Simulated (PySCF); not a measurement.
# HO···Zn···CH2F: magnetic exchange, part 3 of 3

PySCF 2.14.0. Atoms count from 0. Earlier steps stand in the parts before.

## 6. Magnetic exchange: M06-2X/def2-SVP, X2C

Job settings and geometry (Å):

```
{"job": {"kind": "bs", "xc": "M06-2X", "grid": 2, "basis": "def2-SVP", "rks": true, "x2c": true}, "charge": 0, "high_spin_multiplicity": 3, "spin_sites": [[[0, 1], 1], [[2, 3, 4, 5], 1]]}
O      0.140100     0.004100    -5.021700
H     -0.823300     0.004100    -5.021700
C      0.140100     0.004100     2.698300
F     -0.293500    -0.742500     3.712600
H      1.174500    -0.115600     2.448500
H     -0.477900     0.841600     2.445700
Zn     0.140100     0.004100    -1.261700
```

Level: M06-2X/def2-SVP high-spin, broken-symmetry and restricted single points, scalar X2C, gas phase.

Standard output:

```text
high-spin state, multiplicity 3
coarse grid: 30520 points
cycle   1  E = -2006.5538267892  dE = -1.651e-01  |g| = 7.368e-01  |ddm| = 1.817e+00
cycle   2  E = -1996.3317786520  dE =  1.022e+01  |g| = 1.734e+00  |ddm| = 3.383e+00
cycle   3  E = -2006.5299541436  dE = -1.020e+01  |g| = 7.724e-01  |ddm| = 3.386e+00
cycle   4  E = -2006.5663545633  dE = -3.640e-02  |g| = 7.029e-01  |ddm| = 7.671e-02
cycle   5  E = -2006.6598620181  dE = -9.351e-02  |g| = 5.343e-01  |ddm| = 2.583e-01
cycle   6  E = -2006.3370294183  dE =  3.228e-01  |g| = 8.931e-01  |ddm| = 1.885e+00
cycle   7  E = -2006.5585970605  dE = -2.216e-01  |g| = 7.276e-01  |ddm| = 3.115e-01
cycle   8  E = -2006.7855178134  dE = -2.269e-01  |g| = 5.161e-01  |ddm| = 4.192e-01
cycle   9  E = -2006.9232367284  dE = -1.377e-01  |g| = 2.881e-01  |ddm| = 4.779e-01
cycle  10  E = -2006.9546568246  dE = -3.142e-02  |g| = 1.751e-01  |ddm| = 2.609e-01
cycle  11  E = -2006.9671532734  dE = -1.250e-02  |g| = 8.594e-02  |ddm| = 2.112e-01
cycle  12  E = -2006.9710741788  dE = -3.921e-03  |g| = 8.033e-03  |ddm| = 1.794e-01
cycle  13  E = -2006.9711446866  dE = -7.051e-05  |g| = 3.775e-03  |ddm| = 1.648e-02
cycle  14  E = -2006.9711562173  dE = -1.153e-05  |g| = 1.590e-03  |ddm| = 7.093e-03
cycle  15  E = -2006.9711577996  dE = -1.582e-06  |g| = 7.149e-04  |ddm| = 2.256e-03
final grid: 63176 points
cycle  16  E = -2006.9710677729  dE = -1.633e-06  |g| = 9.375e-04  |ddm| = 2.450e-03
cycle  17  E = -2006.9710678601  dE = -8.718e-08  |g| = 9.872e-04  |ddm| = 1.162e-03
cycle  18  E = -2006.9710681461  dE = -2.861e-07  |g| = 1.007e-04  |ddm| = 5.489e-04
cycle  19  E = -2006.9710681597  dE = -1.354e-08  |g| = 5.556e-05  |ddm| = 1.906e-04
cycle  20  E = -2006.9710681626  dE = -2.920e-09  |g| = 1.371e-05  |ddm| = 8.737e-05
converged SCF energy = -2006.9710681626

broken-symmetry state, M_S = 0, start: spins of the second site flipped
final grid: 63176 points
cycle   1  E = -2006.9707703709  dE = -2.548e-03  |g| = 1.584e-02  |ddm| = 6.453e-02
cycle   2  E = -2006.9710125074  dE = -2.421e-04  |g| = 6.042e-03  |ddm| = 2.033e-02
cycle   3  E = -2006.9710567549  dE = -4.425e-05  |g| = 3.003e-03  |ddm| = 1.154e-02
cycle   4  E = -2006.9710609970  dE = -4.242e-06  |g| = 9.837e-04  |ddm| = 2.750e-03
cycle   5  E = -2006.9710617080  dE = -7.110e-07  |g| = 3.515e-04  |ddm| = 1.539e-03
cycle   6  E = -2006.9710617755  dE = -6.751e-08  |g| = 7.539e-05  |ddm| = 3.391e-04
cycle   7  E = -2006.9710617815  dE = -6.004e-09  |g| = 3.178e-05  |ddm| = 1.294e-04
converged SCF energy = -2006.9710617815

<S^2> high spin = 2.0065, broken symmetry = 1.0064
E(HS) - E(BS) = -1.40 cm-1
J_noodleman = 1.40 cm-1
J_unprojected = 0.70 cm-1
J_yamaguchi = 1.40 cm-1

restricted closed-shell singlet
final grid: 63176 points
cycle   1  E = -1992.7519616043  dE =  1.378e+01  |g| = 3.488e+00  |ddm| = 1.389e+01
cycle   2  E = -1881.1670700296  dE =  1.116e+02  |g| = 8.417e+00  |ddm| = 2.868e+01
cycle   3  E = -1989.7998655276  dE = -1.086e+02  |g| = 4.653e+00  |ddm| = 2.317e+01
cycle   4  E = -2006.2751899004  dE = -1.648e+01  |g| = 1.443e+00  |ddm| = 7.283e+00
cycle   5  E = -2006.5179616255  dE = -2.428e-01  |g| = 8.552e-01  |ddm| = 7.891e-01
cycle   6  E = -2006.6147862810  dE = -9.682e-02  |g| = 7.261e-01  |ddm| = 5.959e-01
cycle   7  E = -2005.9534984616  dE =  6.613e-01  |g| = 1.311e+00  |ddm| = 2.151e+00
cycle   8  E = -2006.0835521579  dE = -1.301e-01  |g| = 1.119e+00  |ddm| = 2.688e-01
cycle   9  E = -2006.6560656538  dE = -5.725e-01  |g| = 5.927e-01  |ddm| = 2.112e+00
cycle  10  E = -2006.1522974973  dE =  5.038e-01  |g| = 1.005e+00  |ddm| = 2.115e+00
cycle  11  E = -2006.6779256728  dE = -5.256e-01  |g| = 5.487e-01  |ddm| = 2.127e+00
cycle  12  E = -2006.3216338998  dE =  3.563e-01  |g| = 9.896e-01  |ddm| = 2.040e+00
cycle  13  E = -2006.6568953317  dE = -3.353e-01  |g| = 6.080e-01  |ddm| = 2.031e+00
cycle  14  E = -2006.6592941612  dE = -2.399e-03  |g| = 5.938e-01  |ddm| = 2.794e-02
cycle  15  E = -2006.1558527205  dE =  5.034e-01  |g| = 1.034e+00  |ddm| = 2.129e+00
cycle  16  E = -2006.1031572533  dE =  5.270e-02  |g| = 1.111e+00  |ddm| = 2.183e-01
cycle  17  E = -2006.0395568597  dE =  6.360e-02  |g| = 1.202e+00  |ddm| = 1.938e-01
cycle  18  E = -2006.1021019531  dE = -6.255e-02  |g| = 1.110e+00  |ddm| = 1.560e-01
cycle  19  E = -2006.6809115612  dE = -5.788e-01  |g| = 5.523e-01  |ddm| = 2.124e+00
cycle  20  E = -2006.6579671144  dE =  2.294e-02  |g| = 6.257e-01  |ddm| = 1.170e-01
cycle  21  E = -2006.6764119948  dE = -1.844e-02  |g| = 6.102e-01  |ddm| = 1.489e-01
cycle  22  E = -2006.5940479015  dE =  8.236e-02  |g| = 7.673e-01  |ddm| = 2.974e-01
cycle  23  E = -2006.6020776840  dE = -8.030e-03  |g| = 7.471e-01  |ddm| = 3.487e-02
cycle  24  E = -2006.3407863307  dE =  2.613e-01  |g| = 1.015e+00  |ddm| = 1.962e+00
cycle  25  E = -2006.2478168765  dE =  9.297e-02  |g| = 1.111e+00  |ddm| = 3.427e-01
cycle  26  E = -2006.8390077353  dE = -5.912e-01  |g| = 2.032e-01  |ddm| = 1.533e+00
cycle  27  E = -2006.8123809777  dE =  2.663e-02  |g| = 3.313e-01  |ddm| = 2.009e-01
cycle  28  E = -2006.7717162670  dE =  4.066e-02  |g| = 4.543e-01  |ddm| = 1.902e-01
cycle  29  E = -2006.7554660912  dE =  1.625e-02  |g| = 4.925e-01  |ddm| = 6.892e-02
cycle  30  E = -2006.8141402946  dE = -5.867e-02  |g| = 3.238e-01  |ddm| = 2.623e-01
cycle  31  E = -2006.8388073732  dE = -2.467e-02  |g| = 1.986e-01  |ddm| = 1.572e-01
cycle  32  E = -2006.8342251747  dE =  4.582e-03  |g| = 2.271e-01  |ddm| = 6.900e-02
cycle  33  E = -2006.8521084868  dE = -1.788e-02  |g| = 3.341e-02  |ddm| = 2.378e-01
cycle  34  E = -2006.8520927006  dE =  1.579e-05  |g| = 3.861e-02  |ddm| = 5.851e-02
cycle  35  E = -2006.8529508616  dE = -8.582e-04  |g| = 9.243e-03  |ddm| = 6.542e-02
SCF not converged, last energy = -2006.8529508616
restart with level shift 0.3
final grid: 63176 points
cycle   1  E = -2000.3091862943  dE =  6.223e+00  |g| = 3.077e+00  |ddm| = 5.393e+00
cycle   2  E = -1942.5036574969  dE =  5.781e+01  |g| = 5.721e+00  |ddm| = 1.391e+01
cycle   3  E = -2005.5818929099  dE = -6.308e+01  |g| = 2.307e+00  |ddm| = 1.265e+01
cycle   4  E = -2006.5861525909  dE = -1.004e+00  |g| = 7.104e-01  |ddm| = 1.229e+00
cycle   5  E = -2006.6483878822  dE = -6.224e-02  |g| = 5.350e-01  |ddm| = 2.622e-01
cycle   6  E = -2006.7102744912  dE = -6.189e-02  |g| = 2.789e-01  |ddm| = 3.335e-01
cycle   7  E = -2006.8216346463  dE = -1.114e-01  |g| = 1.916e-01  |ddm| = 8.049e-01
cycle   8  E = -2006.7697151885  dE =  5.192e-02  |g| = 6.268e-01  |ddm| = 7.020e-01
cycle   9  E = -2006.5493107842  dE =  2.204e-01  |g| = 1.029e+00  |ddm| = 5.206e-01
cycle  10  E = -2006.3447599282  dE =  2.046e-01  |g| = 1.196e+00  |ddm| = 3.563e-01
...
cycle  60  E = -2006.8597217540  dE = -7.436e-08  |g| = 7.616e-04  |ddm| = 2.524e-04
cycle  61  E = -2006.8597218072  dE = -5.322e-08  |g| = 6.541e-04  |ddm| = 2.087e-04
cycle  62  E = -2006.8597218456  dE = -3.843e-08  |g| = 5.629e-04  |ddm| = 1.831e-04
cycle  63  E = -2006.8597218731  dE = -2.741e-08  |g| = 4.819e-04  |ddm| = 2.026e-04
cycle  64  E = -2006.8597218931  dE = -2.002e-08  |g| = 4.126e-04  |ddm| = 1.554e-04
cycle  65  E = -2006.8597219078  dE = -1.470e-08  |g| = 3.554e-04  |ddm| = 1.007e-04
cycle  66  E = -2006.8597219188  dE = -1.099e-08  |g| = 3.062e-04  |ddm| = 7.477e-05
cycle  67  E = -2006.8597219273  dE = -8.546e-09  |g| = 2.630e-04  |ddm| = 5.501e-05
cycle  68  E = -2006.8597219349  dE = -7.563e-09  |g| = 2.251e-04  |ddm| = 5.700e-05
cycle  69  E = -2006.8597219422  dE = -7.371e-09  |g| = 1.877e-04  |ddm| = 8.990e-05
cycle  70  E = -2006.8597219484  dE = -6.118e-09  |g| = 1.527e-04  |ddm| = 9.233e-05
SCF not converged, last energy = -2006.8597219484
```

Run time: 81 s. Hardware: 1 thread of Intel Xeon Platinum 8259CL at 2.50GHz, shared host; peak memory 0.38 GiB.

The closed-shell SCF did not converge, so its energy is left aside; the high-spin and broken-symmetry states did.

In short:

| quantity | value |
| --- | --- |
| J (Yamaguchi) | 1 cm⁻¹ |
| low less high spin, projected | 0.0 kcal/mol |

## 7. Magnetic exchange: M06-2X/def2-SVP, other SCF options

Job settings and geometry (Å):

```
{"job": {"kind": "bs", "xc": "M06-2X", "grid": 2, "basis": "def2-SVP", "rks": true, "scf": {"max_cycle": 5}}, "charge": 0, "high_spin_multiplicity": 3, "spin_sites": [[[0, 1], 1], [[2, 3, 4, 5], 1]]}
O      0.140100     0.004100    -5.021700
H     -0.823300     0.004100    -5.021700
C      0.140100     0.004100     2.698300
F     -0.293500    -0.742500     3.712600
H      1.174500    -0.115600     2.448500
H     -0.477900     0.841600     2.445700
Zn     0.140100     0.004100    -1.261700
```

Method: M06-2X/def2-SVP high-spin, broken-symmetry and restricted single points, gas phase.

Standard output:

```text
high-spin state, multiplicity 3
final grid: 63176 points
cycle   1  E = -1993.2505724412  dE = -1.680e-01  |g| = 7.348e-01  |ddm| = 1.837e+00
cycle   2  E = -1983.0176952004  dE =  1.023e+01  |g| = 1.745e+00  |ddm| = 3.374e+00
cycle   3  E = -1993.2289503800  dE = -1.021e+01  |g| = 7.652e-01  |ddm| = 3.377e+00
cycle   4  E = -1993.2630505997  dE = -3.410e-02  |g| = 7.009e-01  |ddm| = 7.095e-02
cycle   5  E = -1993.3603287052  dE = -9.728e-02  |g| = 5.247e-01  |ddm| = 2.703e-01
SCF not converged, last energy = -1993.3603287052

broken-symmetry state, M_S = 0, start: spins of the second site flipped
final grid: 63176 points
cycle   1  E = -1984.3041815390  dE =  9.056e+00  |g| = 2.386e+00  |ddm| = 3.227e+00
cycle   2  E = -1861.7372331018  dE =  1.226e+02  |g| = 6.004e+00  |ddm| = 1.840e+01
cycle   3  E = -1988.2066364291  dE = -1.265e+02  |g| = 2.796e+00  |ddm| = 1.763e+01
cycle   4  E = -1992.9059804309  dE = -4.699e+00  |g| = 9.450e-01  |ddm| = 3.147e+00
cycle   5  E = -1993.0523036759  dE = -1.463e-01  |g| = 7.697e-01  |ddm| = 1.753e+00
SCF not converged, last energy = -1993.0523036759

<S^2> high spin = 2.0060, broken symmetry = 0.0037
E(HS) - E(BS) = -67603.68 cm-1
J_noodleman = 67603.68 cm-1
J_unprojected = 33801.84 cm-1
J_yamaguchi = 33763.08 cm-1

restricted closed-shell singlet
final grid: 63176 points
cycle   1  E = -1979.4164437267  dE =  1.382e+01  |g| = 3.514e+00  |ddm| = 1.398e+01
cycle   2  E = -1867.8849028537  dE =  1.115e+02  |g| = 8.423e+00  |ddm| = 2.874e+01
cycle   3  E = -1976.7506180362  dE = -1.089e+02  |g| = 4.651e+00  |ddm| = 2.329e+01
cycle   4  E = -1992.9949507962  dE = -1.624e+01  |g| = 1.404e+00  |ddm| = 7.268e+00
cycle   5  E = -1993.2146854812  dE = -2.197e-01  |g| = 8.430e-01  |ddm| = 8.069e-01
SCF not converged, last energy = -1993.2146854812
```

It took 13 s on 1 thread of Intel Xeon Platinum 8259CL at 2.50GHz, shared host; peak memory 0.38 GiB.

Diagnosis: the input is at fault (too few SCF cycles), so numbers printed on the way are no properties; the log names what stopped the run.

## 8. The levels compared

J for H = −2J S1·S2; the gap is low spin less high spin (projected; unprojected where the broken-symmetry state collapsed; or NEVPT2):

```csv
step,level,geometry,J (cm⁻¹),gap (kcal/mol),time
2,"CASSCF and SC-NEVPT2/def2-SVP (2,2)",one,0,0.0,5.6 s
3,HF/def2-SVP,one,1,0.0,3.4 s
4,M06-2X/def2-SVP,one,1,0.0,57 s
6,"M06-2X/def2-SVP, X2C",one,1,0.0,81 s
```

CASSCF times leave out a start SCF that an earlier step had already made.

## 9. Results

This closing draws on all 3 parts.

| quantity | value |
| --- | --- |
| J (CASSCF) (step 2, CASSCF and SC-NEVPT2/def2-SVP (2,2)) | 0 cm⁻¹ |
| J (NEVPT2) (step 2, CASSCF and SC-NEVPT2/def2-SVP (2,2)) | 0 cm⁻¹ |
| low less high spin (NEVPT2) (step 2, CASSCF and SC-NEVPT2/def2-SVP (2,2)) | 0.0 kcal/mol |
| diradical index y0 (step 2, CASSCF and SC-NEVPT2/def2-SVP (2,2)) | 1.00 |
| J | 0 (CASSCF and SC-NEVPT2/def2-SVP (2,2)) to 1 cm⁻¹ (M06-2X/def2-SVP) |
| runs | 2 failed, 0 ended on unsound input |

